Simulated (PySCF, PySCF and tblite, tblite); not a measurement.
# C5H8BrNSi2: conformers and averaged spectra, part 4 of 4

PySCF and tblite. Atoms count from 0.

## 12. Shieldings, conformer 7: PBE0/pcSseg-1

The job: settings as JSON, then the geometry in Å.

```
{"job": {"xc": "PBE0", "basis": "pcSseg-1", "kind": "nmr", "pop": false}, "charge": 0, "multiplicity": 1}
C      4.346578     1.447676     1.890624
C      3.724199     1.163868     0.902806
Si     2.809478     0.691766    -0.627765
Br     4.006033    -0.943789    -1.612140
C      1.170679    -0.024297    -0.190159
C      0.110198    -0.539860     0.086495
Si    -1.558505    -1.280347     0.472704
N     -2.882022    -0.341090    -0.093072
C     -3.149858    -0.083848    -1.487426
H      4.886150     1.700306     2.757686
H      2.745447     1.778575    -1.596150
H     -1.615750    -2.567936    -0.221307
H     -1.706287    -1.317000     1.926869
H     -3.222413     0.405180     0.493962
H     -2.587259     0.775326    -1.871615
H     -2.869103    -0.959344    -2.069223
H     -4.214562     0.106844    -1.637464
```

The log of the run:

```text
coarse grid: 70952 points
cycle   1  E = -3401.9336312567  dE = -2.987e-01  |g| = 8.821e-01  |ddm| = 4.104e+00
cycle   2  E = -3401.9156470011  dE =  1.798e-02  |g| = 7.162e-01  |ddm| = 1.349e+00
cycle   3  E = -3402.0142935519  dE = -9.865e-02  |g| = 2.201e-01  |ddm| = 8.354e-01
cycle   4  E = -3402.0229557298  dE = -8.662e-03  |g| = 1.028e-01  |ddm| = 2.216e-01
cycle   5  E = -3402.0252724838  dE = -2.317e-03  |g| = 3.421e-02  |ddm| = 8.922e-02
cycle   6  E = -3402.0255361232  dE = -2.636e-04  |g| = 9.073e-03  |ddm| = 2.829e-02
cycle   7  E = -3402.0255547571  dE = -1.863e-05  |g| = 3.107e-03  |ddm| = 8.469e-03
cycle   8  E = -3402.0255567579  dE = -2.001e-06  |g| = 1.210e-03  |ddm| = 2.695e-03
final grid: 146936 points
cycle   9  E = -3402.0255940556  dE =  1.134e-06  |g| = 2.458e-03  |ddm| = 3.027e-03
cycle  10  E = -3402.0255882476  dE =  5.808e-06  |g| = 5.373e-03  |ddm| = 5.118e-03
cycle  11  E = -3402.0255955562  dE = -7.309e-06  |g| = 3.522e-04  |ddm| = 3.483e-03
cycle  12  E = -3402.0255955861  dE = -2.984e-08  |g| = 8.945e-05  |ddm| = 3.153e-04
cycle  13  E = -3402.0255955880  dE = -1.983e-09  |g| = 1.649e-05  |ddm| = 7.071e-05
cycle  14  E = -3402.0255955881  dE = -5.639e-11  |g| = 3.551e-06  |ddm| = 1.418e-05
converged SCF energy = -3402.0255955881

GIAO shielding tensors (ppm)
atom      isotropic    diamagn.    paramagn.     s11        s22        s33       span
  0 C       81.945     259.929    -177.984      0.622      4.815    240.398    239.777
  1 C      100.445     258.669    -158.225     -0.344     10.840    290.837    291.180
  2 Si     403.562     878.570    -475.008    384.225    392.043    434.418     50.192
  3 Br    2554.067    3123.280    -569.213   2291.769   2508.122   2862.310    570.540
  4 C       76.921     266.862    -189.941    -19.427    -10.049    260.239    279.666
  5 C       63.897     268.582    -204.686    -33.661    -27.286    252.637    286.298
  6 Si     411.479     882.858    -471.380    369.583    391.696    473.157    103.574
  7 N      247.994     324.946     -76.952    225.377    243.674    274.930     49.553
  8 C      153.848     243.176     -89.329    131.675    143.908    185.960     54.284
  9 H       29.525      32.668      -3.142     24.550     24.662     39.365     14.815
 10 H       26.183      27.044      -0.862     22.617     23.824     32.107      9.490
 11 H       26.948      29.989      -3.041     22.692     26.582     31.570      8.878
 12 H       26.946      30.547      -3.601     22.869     26.165     31.804      8.935
 13 H       31.529      33.921      -2.392     22.680     29.847     42.060     19.380
 14 H       28.639      30.804      -2.165     23.489     27.480     34.948     11.459
 15 H       29.179      28.817       0.362     25.806     27.265     34.467      8.661
 16 H       28.734      25.752       2.982     23.491     26.594     36.117     12.627
```

It took 38 s on 1 thread of Arm Neoverse V2, shared host; peak memory 1.1 GiB.

This run: HOMO -7.07 eV, LUMO -1.35 eV; dipole 2.79 D.

## 13. Averages: properties at PBE0/pcSseg-1

The job: settings as JSON, then the geometry in Å.

```
{"job": {"study": "conf", "smiles": "C#C[Si@@H](Br)C#C[SiH2]NC", "search": {"seed": 5018, "n_embed": 60, "ff_keep": 14, "window": 3.0, "nmax": 9, "temps": [250, 273.15, 298.15, 323.15, 373.15], "t_ref": 298.15, "order": 0.002}, "level": {"nmr": {"xc": "PBE0", "basis": "pcSseg-1"}}, "kind": "conf"}, "charge": 0, "multiplicity": 1}
C      4.381598     0.033541     1.700347
C      3.716830    -0.448940     0.823393
Si     2.698304    -1.245080    -0.492198
Br     1.992193    -3.209463     0.361454
C      1.185173    -0.252420    -0.828787
C      0.165832     0.362566    -1.051818
Si    -1.465433     1.229723    -1.315866
N     -2.806093     0.423566    -0.608079
C     -2.962874     0.223014     0.813234
H      4.963195     0.461712     2.465278
H      3.474919    -1.578109    -1.678211
H     -1.347832     2.534972    -0.661248
H     -1.736537     1.250708    -2.752521
H     -3.246269    -0.316087    -1.134527
H     -2.435406    -0.667756     1.172464
H     -2.563323     1.088036     1.338686
H     -4.021273     0.122045     1.061901
```

The log of the run:

```text
conformer  sym    E(xTB)   E(DFT)   G(298.15 K)  weight  dipole/D
    1     C1      0.000    1.759    1.582   0.0217    1.684
    2     C1      0.125    1.880    1.702   0.0178    3.099
    3     C1      0.196    0.047    0.000   0.3139    1.227
    4     C1      0.128    1.099    1.171   0.0435    1.841
    5     C1      0.188    0.000    0.018   0.3044    1.472
    6     C1      0.280    1.230    1.196   0.0417    3.231
    7     C1      0.506    0.189    0.119   0.2570    2.788

mean shielding (ppm) by class
class atoms           250 K   273.15 K   298.15 K   323.15 K   373.15 K
  0 C  0             81.896     81.896     81.895     81.895     81.894
  1 C  1            100.447    100.448     100.45    100.451    100.453
  2 Si 2            403.491    403.491    403.492    403.493    403.493
  3 Br 3           2552.533   2552.566     2552.6   2552.632   2552.691
  4 C  4             76.732      76.72     76.708     76.696     76.674
  5 C  5             63.902     63.935     63.971     64.005     64.069
  6 Si 6            411.302    411.231    411.156    411.084    410.947
  7 N  7            248.088    248.208    248.334    248.456    248.684
  8 C  8            153.944    153.969    153.995    154.021    154.068
  9 H  9             29.516     29.516     29.516     29.516     29.515
 10 H  10            26.195     26.194     26.193     26.193     26.191
 11 H  11             26.94     26.935      26.93     26.925     26.916
 12 H  12            26.954     26.949     26.944     26.939     26.929
 13 H  13            31.506     31.513      31.52     31.527     31.539
 14 H  14,15,16      28.825     28.826     28.827     28.828      28.83
```

The search (ETKDG and KDG, MMFF94s, GFN2-xTB) embedded 60 structures, kept 7 distinct ones after the force field and 7 after xTB; 7 were carried on (window 3.0 kcal/mol at the search's own energies). Energies: PBE0/pcSseg-1 with D3(BJ).

Conformer by conformer (298 K):

```csv
no.,group,mirror pair,ΔE xTB,ΔE DFT,ΔG,weight (%),μ (D),C5–Si6–N7–C8 (°),"A, B, C (GHz)"
1,C1,no,0.00,1.76,1.58,2.2,1.68,-176,"1.25, 0.30, 0.25"
2,C1,no,0.12,1.88,1.70,1.8,3.10,176,"1.40, 0.28, 0.24"
3,C1,no,0.20,0.05,0.00,31.4,1.23,64,"1.08, 0.33, 0.29"
4,C1,no,0.13,1.10,1.17,4.4,1.84,53,"1.13, 0.35, 0.28"
5,C1,no,0.19,0.00,0.02,30.4,1.47,-63,"1.09, 0.35, 0.28"
6,C1,no,0.28,1.23,1.20,4.2,3.23,-55,"1.27, 0.31, 0.26"
7,C1,no,0.51,0.19,0.12,25.7,2.79,64,"1.24, 0.29, 0.26"
```

Energies in kcal/mol. ΔG holds xTB vibrations and rotation, symmetry numbers and mirror pairs.

Weights (%) by temperature:

```csv
no.,250 K,273 K,298 K,323 K,373 K
3,32.8,32.1,31.4,30.7,29.4
5,32.3,31.4,30.4,29.6,28.1
7,26.1,25.9,25.7,25.4,24.8
4,3.3,3.8,4.4,4.8,5.7
6,3.0,3.6,4.2,4.7,5.7
1,1.4,1.7,2.2,2.6,3.5
```

How the weights hang on the way they are made:

```csv
scheme,3,5,7,4,6,1,mean μ (D)
DFT free energy,31,30,26,4,4,2,1.86
"DFT energy, symmetry counted",31,33,24,5,4,2,1.83
DFT energy alone,31,33,24,5,4,2,1.83
"xTB energy, symmetry counted",14,14,8,16,12,20,2.12
xTB free energy,13,12,8,12,11,23,2.15
lowest conformer only,100,0,0,0,0,0,1.23
equal weights,14,14,14,14,14,14,2.19
conformers found from three starts alone,83,0,0,0,11,6,1.48
```

Shifts against references run at the same level (¹H TMS 31.72, ¹⁵N NH3 267.7, ⁷⁹Br HBr 2622, ²⁹Si TMS 349.2, ¹³C TMS 186.9 ppm of shielding), by class of atoms, at 298 K:

```csv
atoms,environment,no. 3,no. 5,no. 7,average
C5,alkyne carbon,123.3,123.2,123.0,123.0
C4,alkyne carbon,110.1,110.2,110.0,110.2
C0,terminal alkyne carbon,105.1,105.0,105.0,105.0
C1,alkyne carbon,86.5,86.5,86.5,86.5
C8,methyl carbon bonded to N,33.1,33.1,33.1,32.9
H10,"hydrogen on a silicon bonded to 2 C, Br",5.51,5.52,5.53,5.52
H11,"hydrogen on a silicon bonded to C, N",4.74,4.75,4.77,4.79
H12,"hydrogen on a silicon bonded to C, N",4.73,4.72,4.77,4.77
"H14, H15, H16",hydrogen on a methyl carbon bonded to N,2.91,2.90,2.87,2.89
H9,hydrogen on a terminal alkyne carbon,2.21,2.20,2.19,2.20
H13,"hydrogen on a nitrogen bonded to C, Si",0.27,0.26,0.19,0.20
Si2,"silicon bonded to 2 C, Br, H",-54.3,-54.3,-54.4,-54.3
Si6,"silicon bonded to C, N, 2 H",-62.6,-62.5,-62.3,-62.0
Br3,bromine bonded to Si,71,69,68,69
N7,"nitrogen bonded to C, Si, H",20.4,20.4,19.7,19.4
```

Effective distances for nuclear Overhauser effects, ⟨r⁻⁶⟩^(−1/6) over all pairs of two classes (Å): H11···H12 2.48; H13···H14 2.52; H12···H13 2.87; H11···H13 3.04; H11···H14 3.41; H12···H14 3.66.

## 14. Results

The summary covers parts 1 to 4.

```
                            quantity                                                value
                          conformers  7; the first in weight is no. 3 (C1), 31 % at 298 K
             root-mean-square dipole                                               1.99 D
 averaged ¹³C shifts (PBE0/pcSseg-1)                  123.0, 110.2, 105.0, 86.5, 32.9 ppm
  averaged ¹H shifts (PBE0/pcSseg-1)               5.52, 4.79, 4.77, 2.89, 2.20, 0.20 ppm
averaged ²⁹Si shifts (PBE0/pcSseg-1)                                     -54.3, -62.0 ppm
```

**Reading.** Conformer 3 leads with 31 % at 298 K, and its share goes from 33 % at 250 K to 29 % at 373 K. xTB puts no. 1 lowest, DFT no. 5. Among conformers over 5 %, H13 differs by 0.08 ppm, while the average moves by 0.03 ppm from 250 to 373 K. Protons on O, N, S or Se exchange and bind to solvent, so their values hold for the lone molecule only. Spin-orbit coupling is left out, which matters at and beside the heavy atoms.
